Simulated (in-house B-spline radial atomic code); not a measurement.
# Be²⁺ in a hard spherical wall

Aim: energy and levels of Be²⁺ squeezed by an impenetrable sphere of shrinking radius.

Program: in-house B-spline radial atomic code version 1. Level of theory: Dirac-Hartree-Fock, average of configuration, Fermi nucleus, basis-set limit. These are calculated values, not measurements, unless marked.

## (1) The atom as given

- element: beryllium (Z = 4)
- charge: +2
- electrons: 2
- configuration: 1s2
- Hamiltonian: Dirac-Coulomb
- nucleus: Fermi, rms radius 2.519 fm

## (2) Reference run without a wall

Input settings:

```ini
Z = 4
electrons = 2.0
configuration = 1s2
hamiltonian = dirac
method = hf
spin_polarised = False
nucleus = fermi
rms_radius = 2.519
mass_number = 9
atomic_mass = 9.012183062
speed_of_light = 137.035999084
```

From the run's result record (rounded, not every field):

```text
{
  "status": "converged",
  "scf [iteration, energy, orbital gradient]": [
    [1, -13.3817251528, 0.103],
    [2, -13.6134365048, 0.00703],
    [3, -13.6138349936, 0.00385],
    [4, -13.613952072, 0.0021],
    [5, -13.6140003796, 0.000198],
    [6, -13.6140007545, 4.94e-06],
    [7, -13.6140007548, 8.98e-08]
  ],
  "energy [hartree]": {"total": -13.6140007548, "kinetic": 13.6194052391, "nuclear": -29.5111082296, "coulomb": 4.55540447142, "exact_exchange": -2.27770223571},
  "breit [hartree]": {"gaunt": 0.0006661985, "retardation": 0.0, "frequency_dependence": 0.0},
  "qed [hartree]": {"self_energy": 0.0003627293, "uehling": -1.379972e-05, "wichmann_kroll": 2.129147e-09},
  "recoil [hartree]": 0.0008286968,
  "total_with_corrections [hartree]": -13.6121569278,
  "orbitals [hartree, bohr; first row names the columns]": [
    ["name", "occ", "eps", "<r>", "<r^2>", "<1/r>", "r_max", "density_at_nucleus", "small_component", "breit_shift", "self_energy", "hyperfine_A/g_I (MHz)"],
    ["1s1/2", 2.0, -5.6681493, 0.41404, 0.23173, 3.6889, 0.26664, 17.294, 0.00018124, 0.0006662, 0.00018137, 13743.0]
  ],
  "sum_r [bohr^k]": {"-1": 7.377777, "1": 0.8280751, "2": 0.4634608},
  "density_at_nucleus [bohr^-3]": 34.58767,
  "specific_mass_shift [hartree m_e]": 0.0
}
```


## (3) Wall at 7.02 bohr

The settings differ from step 2 so:

```diff
@@ -11 +11,2 @@
 speed_of_light = 137.035999084
+wall_radius = 7.02
```

From the record:

```text
{
  "status": "converged",
  "scf [iteration, energy, orbital gradient]": [
    [1, -13.3817251528, 0.103],
    [2, -13.6134365048, 0.00703],
    [3, -13.6138349936, 0.00385],
    [4, -13.613952072, 0.0021],
    [5, -13.6140003796, 0.000198],
    [6, -13.6140007545, 4.92e-06],
    [7, -13.6140007548, 8.72e-08]
  ],
  "energy [hartree]": {"total": -13.6140007548, "kinetic": 13.6194052391, "nuclear": -29.5111082296, "coulomb": 4.55540447141, "exact_exchange": -2.27770223571},
  "breit [hartree]": {"gaunt": 0.0006661985, "retardation": 0.0, "frequency_dependence": 0.0},
  "qed [hartree]": {"self_energy": 0.0003627293, "uehling": -1.379972e-05, "wichmann_kroll": 2.129147e-09},
  "recoil [hartree]": 0.0008286968,
  "total_with_corrections [hartree]": -13.6121569278,
  "orbitals [hartree, bohr; first row names the columns]": [
    ["name", "occ", "eps", "<r>"],
    ["1s1/2", 2.0, -5.6681493, 0.41404]
  ],
  "sum_r [bohr^k]": {"-1": 7.377777, "1": 0.8280751, "2": 0.4634608},
  "energy_minus_base [hartree]": -3.16724424e-12,
  "energy_minus_base_with_corrections [hartree]": -3.0002667e-12
}
```

Run time: 0.15 s. Hardware: 1 thread, shared host.

energy_minus_base is the energy less that of the reference run.

## (4) Wall at 5.63 bohr

The settings differ from step 3 so:

```diff
@@ -11,2 +11,2 @@
 speed_of_light = 137.035999084
-wall_radius = 7.02
+wall_radius = 5.63
```

From the record:

```text
{
  "status": "converged",
  "scf [iteration, energy, orbital gradient]": [
    [1, -13.3817251528, 0.103],
    [2, -13.6134365048, 0.00703],
    [3, -13.6138349936, 0.00385],
    [4, -13.613952072, 0.0021],
    [5, -13.6140003796, 0.000197],
    [6, -13.6140007545, 4.79e-06],
    [7, -13.6140007548, 8.41e-08]
  ],
  "energy [hartree]": {"total": -13.6140007548, "kinetic": 13.6194052391, "nuclear": -29.5111082296, "coulomb": 4.55540447142, "exact_exchange": -2.27770223571},
  "breit [hartree]": {"gaunt": 0.0006661985, "retardation": 0.0, "frequency_dependence": 0.0},
  "qed [hartree]": {"self_energy": 0.0003627293, "uehling": -1.379972e-05, "wichmann_kroll": 2.129147e-09},
  "recoil [hartree]": 0.0008286968,
  "total_with_corrections [hartree]": -13.6121569278,
  "orbitals [hartree, bohr; first row names the columns]": [
    ["name", "occ", "eps", "<r>"],
    ["1s1/2", 2.0, -5.6681493, 0.41404]
  ],
  "sum_r [bohr^k]": {"-1": 7.377777, "1": 0.8280751, "2": 0.4634608},
  "energy_minus_base [hartree]": -5.86553028e-12,
  "energy_minus_base_with_corrections [hartree]": -5.0004445e-12
}
```

Run time: 0.14 s. Hardware: 1 thread, shared host.

## (5) Wall at 4.94 bohr

The settings differ from step 4 so:

```diff
@@ -11,2 +11,2 @@
 speed_of_light = 137.035999084
-wall_radius = 5.63
+wall_radius = 4.94
```

From the record:

```text
{
  "status": "converged",
  "scf [iteration, energy, orbital gradient]": [
    [1, -13.3817251546, 0.103],
    [2, -13.6134365047, 0.00703],
    [3, -13.6138349935, 0.00385],
    [4, -13.613952072, 0.0021],
    [5, -13.6140003795, 0.000194],
    [6, -13.6140007545, 4.69e-06],
    [7, -13.6140007547, 8.15e-08]
  ],
  "energy [hartree]": {"total": -13.6140007547, "kinetic": 13.6194052405, "nuclear": -29.5111082312, "coulomb": 4.55540447187, "exact_exchange": -2.27770223593},
  "breit [hartree]": {"gaunt": 0.0006661985, "retardation": 0.0, "frequency_dependence": 0.0},
  "qed [hartree]": {"self_energy": 0.0003627293, "uehling": -1.379972e-05, "wichmann_kroll": 2.129147e-09},
  "recoil [hartree]": 0.0008286968,
  "total_with_corrections [hartree]": -13.6121569278,
  "orbitals [hartree, bohr; first row names the columns]": [
    ["name", "occ", "eps", "<r>"],
    ["1s1/2", 2.0, -5.6681493, 0.41404]
  ],
  "sum_r [bohr^k]": {"-1": 7.377777, "1": 0.8280751, "2": 0.4634608},
  "energy_minus_base [hartree]": 4.12541112e-11,
  "energy_minus_base_with_corrections [hartree]": 4.20001811e-11
}
```

It took 0.14 s on 1 thread, shared host.

## (6) Wall at 4.34 bohr

The settings differ from step 5 so:

```diff
@@ -11,2 +11,2 @@
 speed_of_light = 137.035999084
-wall_radius = 4.94
+wall_radius = 4.34
```

From the record:

```text
{
  "status": "converged",
  "scf [iteration, energy, orbital gradient]": [
    [1, -13.3817251998, 0.103],
    [2, -13.6134365033, 0.00695],
    [3, -13.6138349917, 0.0038],
    [4, -13.61395207, 0.00207],
    [5, -13.6140003775, 0.000191],
    [6, -13.6140007525, 4.59e-06],
    [7, -13.6140007527, 7.8e-08]
  ],
  "energy [hartree]": {"total": -13.6140007527, "kinetic": 13.6194052937, "nuclear": -29.5111082907, "coulomb": 4.55540448871, "exact_exchange": -2.27770224436},
  "breit [hartree]": {"gaunt": 0.0006661985, "retardation": 0.0, "frequency_dependence": 0.0},
  "qed [hartree]": {"self_energy": 0.0003627293, "uehling": -1.379972e-05, "wichmann_kroll": 2.129147e-09},
  "recoil [hartree]": 0.0008286968,
  "total_with_corrections [hartree]": -13.6121569257,
  "orbitals [hartree, bohr; first row names the columns]": [
    ["name", "occ", "eps", "<r>"],
    ["1s1/2", 2.0, -5.6681493, 0.41404]
  ],
  "sum_r [bohr^k]": {"-1": 7.377777, "1": 0.828075, "2": 0.4634607},
  "energy_minus_base [hartree]": 2.05939976e-09,
  "energy_minus_base_with_corrections [hartree]": 2.06400053e-09
}
```

Wall time 0.14 s (1 thread, shared host).

## (7) Wall at 3.61 bohr

The settings differ from step 6 so:

```diff
@@ -11,2 +11,2 @@
 speed_of_light = 137.035999084
-wall_radius = 4.34
+wall_radius = 3.61
```

From the record:

```text
{
  "status": "converged",
  "scf [iteration, energy, orbital gradient]": [
    [1, -13.3817272387, 0.103],
    [2, -13.6134363306, 0.00676],
    [3, -13.6138348027, 0.00369],
    [4, -13.6139518749, 0.00201],
    [5, -13.6140001792, 0.000185],
    [6, -13.6140005541, 4.4e-06],
    [7, -13.6140005543, 7.22e-08]
  ],
  "energy [hartree]": {"total": -13.6140005543, "kinetic": 13.6194095391, "nuclear": -29.5111129887, "coulomb": 4.55540579041, "exact_exchange": -2.27770289521},
  "breit [hartree]": {"gaunt": 0.0006661987, "retardation": 0.0, "frequency_dependence": 0.0},
  "qed [hartree]": {"self_energy": 0.0003627294, "uehling": -1.379972e-05, "wichmann_kroll": 2.129147e-09},
  "recoil [hartree]": 0.0008286968,
  "total_with_corrections [hartree]": -13.6121567271,
  "orbitals [hartree, bohr; first row names the columns]": [
    ["name", "occ", "eps", "<r>"],
    ["1s1/2", 2.0, -5.6681488, 0.41404]
  ],
  "sum_r [bohr^k]": {"-1": 7.377778, "1": 0.8280744, "2": 0.4634588},
  "energy_minus_base [hartree]": 2.00444459e-07,
  "energy_minus_base_with_corrections [hartree]": 2.00749e-07
}
```

It took 0.14 s on 1 thread, shared host.

## (8) Wall at 3.02 bohr

The settings differ from step 7 so:

```diff
@@ -11,2 +11,2 @@
 speed_of_light = 137.035999084
-wall_radius = 3.61
+wall_radius = 3.02
```

From the record:

```text
{
  "status": "converged",
  "scf [iteration, energy, orbital gradient]": [
    [1, -13.3817622948, 0.103],
    [2, -13.6134293602, 0.00652],
    [3, -13.6138275405, 0.00356],
    [4, -13.6139445058, 0.00194],
    [5, -13.613992754, 0.000178],
    [6, -13.6139931274, 4.14e-06],
    [7, -13.6139931276, 7.7e-08]
  ],
  "energy [hartree]": {"total": -13.6139931276, "kinetic": 13.6195385225, "nuclear": -29.5112535558, "coulomb": 4.55544381151, "exact_exchange": -2.27772190575},
  "breit [hartree]": {"gaunt": 0.0006662063, "retardation": 0.0, "frequency_dependence": 0.0},
  "qed [hartree]": {"self_energy": 0.0003627314, "uehling": -1.37998e-05, "wichmann_kroll": 2.129159e-09},
  "recoil [hartree]": 0.0008286963,
  "total_with_corrections [hartree]": -13.6121492912,
  "orbitals [hartree, bohr; first row names the columns]": [
    ["name", "occ", "eps", "<r>"],
    ["1s1/2", 2.0, -5.6681356, 0.41403]
  ],
  "sum_r [bohr^k]": {"-1": 7.377814, "1": 0.8280577, "2": 0.4634162},
  "energy_minus_base [hartree]": 7.62714352e-06,
  "energy_minus_base_with_corrections [hartree]": 7.636597e-06
}
```

Wall time 0.09 s (1 thread, shared host).

## (9) Wall at 2.63 bohr

The settings differ from step 8 so:

```diff
@@ -11,2 +11,2 @@
 speed_of_light = 137.035999084
-wall_radius = 3.02
+wall_radius = 2.63
```

From the record:

```text
{
  "status": "converged",
  "scf [iteration, energy, orbital gradient]": [
    [1, -13.3819343014, 0.1],
    [2, -13.61335821, 0.00629],
    [3, -13.6137548569, 0.00343],
    [4, -13.6138712697, 0.00186],
    [5, -13.6139192339, 0.000171],
    [6, -13.6139196006, 3.83e-06],
    [7, -13.6139196008, 6.98e-08]
  ],
  "energy [hartree]": {"total": -13.6139196008, "kinetic": 13.6206073881, "nuclear": -29.5124005696, "coulomb": 4.55574716155, "exact_exchange": -2.27787358078},
  "breit [hartree]": {"gaunt": 0.00066627, "retardation": 0.0, "frequency_dependence": 0.0},
  "qed [hartree]": {"self_energy": 0.0003627487, "uehling": -1.380046e-05, "wichmann_kroll": 2.129261e-09},
  "recoil [hartree]": 0.0008286919,
  "total_with_corrections [hartree]": -13.6120756886,
  "orbitals [hartree, bohr; first row names the columns]": [
    ["name", "occ", "eps", "<r>"],
    ["1s1/2", 2.0, -5.668023, 0.41397]
  ],
  "sum_r [bohr^k]": {"-1": 7.3781, "1": 0.8279394, "2": 0.4631478},
  "energy_minus_base [hartree]": 8.11539665e-05,
  "energy_minus_base_with_corrections [hartree]": 8.1239255e-05
}
```

It took 0.08 s on 1 thread, shared host.

## (10) Wall at 2.34 bohr

The settings differ from step 9 so:

```diff
@@ -11,2 +11,2 @@
 speed_of_light = 137.035999084
-wall_radius = 2.63
+wall_radius = 2.34
```

From the record:

```text
{
  "status": "converged",
  "scf [iteration, energy, orbital gradient]": [
    [1, -13.3823528203, 0.0984],
    [2, -13.6129885102, 0.00609],
    [3, -13.6133807629, 0.00331],
    [4, -13.6134956193, 0.0018],
    [5, -13.6135427974, 0.000164],
    [6, -13.6135431467, 3.52e-06],
    [7, -13.6135431469, 6.15e-08]
  ],
  "energy [hartree]": {"total": -13.6135431469, "kinetic": 13.6252817082, "nuclear": -29.5173366046, "coulomb": 4.55702349905, "exact_exchange": -2.27851174952},
  "breit [hartree]": {"gaunt": 0.0006665502, "retardation": 0.0, "frequency_dependence": 0.0},
  "qed [hartree]": {"self_energy": 0.0003628253, "uehling": -1.380338e-05, "wichmann_kroll": 2.12971e-09},
  "recoil [hartree]": 0.0008286689,
  "total_with_corrections [hartree]": -13.6116989037,
  "orbitals [hartree, bohr; first row names the columns]": [
    ["name", "occ", "eps", "<r>"],
    ["1s1/2", 2.0, -5.6675157, 0.41375]
  ],
  "sum_r [bohr^k]": {"-1": 7.379334, "1": 0.8274905, "2": 0.4622236},
  "energy_minus_base [hartree]": 0.000457607845,
  "energy_minus_base_with_corrections [hartree]": 0.000458024123
}
```

It took 0.09 s on 1 thread, shared host.

## (11) Wall at 1.61 bohr

The settings differ from step 10 so:

```diff
@@ -11,2 +11,2 @@
 speed_of_light = 137.035999084
-wall_radius = 2.34
+wall_radius = 1.61
```

From the record:

```text
{
  "status": "converged",
  "scf [iteration, energy, orbital gradient]": [
    [1, -13.3706644389, 0.089],
    [2, -13.5831902657, 0.00531],
    [3, -13.5835194058, 0.00286],
    [4, -13.5836131936, 0.00153],
    [5, -13.5836503818, 0.000119],
    [6, -13.5836505682, 1.91e-06],
    [7, -13.5836505683, 2.75e-08]
  ],
  "energy [hartree]": {"total": -13.5836505683, "kinetic": 13.8602458844, "nuclear": -29.75034734, "coulomb": 4.61290177453, "exact_exchange": -2.30645088727},
  "breit [hartree]": {"gaunt": 0.0006807777, "retardation": 0.0, "frequency_dependence": 0.0},
  "qed [hartree]": {"self_energy": 0.0003668218, "uehling": -1.395557e-05, "wichmann_kroll": 2.153193e-09},
  "recoil [hartree]": 0.0008268494,
  "total_with_corrections [hartree]": -13.5817900728,
  "orbitals [hartree, bohr; first row names the columns]": [
    ["name", "occ", "eps", "<r>"],
    ["1s1/2", 2.0, -5.6385998, 0.4062]
  ],
  "sum_r [bohr^k]": {"-1": 7.437587, "1": 0.8123951, "2": 0.4378439},
  "energy_minus_base [hartree]": 0.0303501865,
  "energy_minus_base_with_corrections [hartree]": 0.030366855
}
```

Run time: 0.08 s. Hardware: 1 thread, shared host.

## (12) Wall at 1.28 bohr

The settings differ from step 11 so:

```diff
@@ -11,2 +11,2 @@
 speed_of_light = 137.035999084
-wall_radius = 1.61
+wall_radius = 1.28
```

From the record:

```text
{
  "status": "converged",
  "scf [iteration, energy, orbital gradient]": [
    [1, -13.2499466993, 0.0821],
    [2, -13.4301422192, 0.00459],
    [3, -13.4303979638, 0.00244],
    [4, -13.4304691754, 0.0013],
    [5, -13.4304965821, 8.28e-05],
    [6, -13.430496674, 9.97e-07],
    [7, -13.430496674, 1.23e-08]
  ],
  "energy [hartree]": {"total": -13.430496674, "kinetic": 14.6964580291, "nuclear": -30.5194578812, "coulomb": 4.78500635609, "exact_exchange": -2.39250317804},
  "breit [hartree]": {"gaunt": 0.0007318867, "retardation": 0.0, "frequency_dependence": 0.0},
  "qed [hartree]": {"self_energy": 0.0003814453, "uehling": -1.451267e-05, "wichmann_kroll": 2.239144e-09},
  "recoil [hartree]": 0.0008175267,
  "total_with_corrections [hartree]": -13.4285803257,
  "orbitals [hartree, bohr; first row names the columns]": [
    ["name", "occ", "eps", "<r>"],
    ["1s1/2", 2.0, -5.5189967, 0.38758]
  ],
  "sum_r [bohr^k]": {"-1": 7.629865, "1": 0.7751618, "2": 0.3885925},
  "energy_minus_base [hartree]": 0.183504081,
  "energy_minus_base_with_corrections [hartree]": 0.183576602
}
```

It took 0.08 s on 1 thread, shared host.

## (13) Results against the radius

| radius (bohr) | energy above the free system (eV) | highest level (eV) |
| --- | --- | --- |
| 7.02 | below noise | -154.24 (1s1/2) |
| 5.63 | below noise | -154.24 (1s1/2) |
| 4.94 | below noise | -154.24 (1s1/2) |
| 4.34 | below noise | -154.24 (1s1/2) |
| 3.61 | 5.5e-06 | -154.24 (1s1/2) |
| 3.02 | 2.1e-04 | -154.24 (1s1/2) |
| 2.63 | 0.0022 | -154.23 (1s1/2) |
| 2.34 | 0.0125 | -154.22 (1s1/2) |
| 1.61 | 0.826 | -153.43 (1s1/2) |
| 1.28 | 4.993 | -150.18 (1s1/2) |

For 1s2 the energy above the free reference is below noise at 7.02 bohr and 4.993 eV at 1.28 bohr. A hard wall is a crude model of an atom's surroundings.
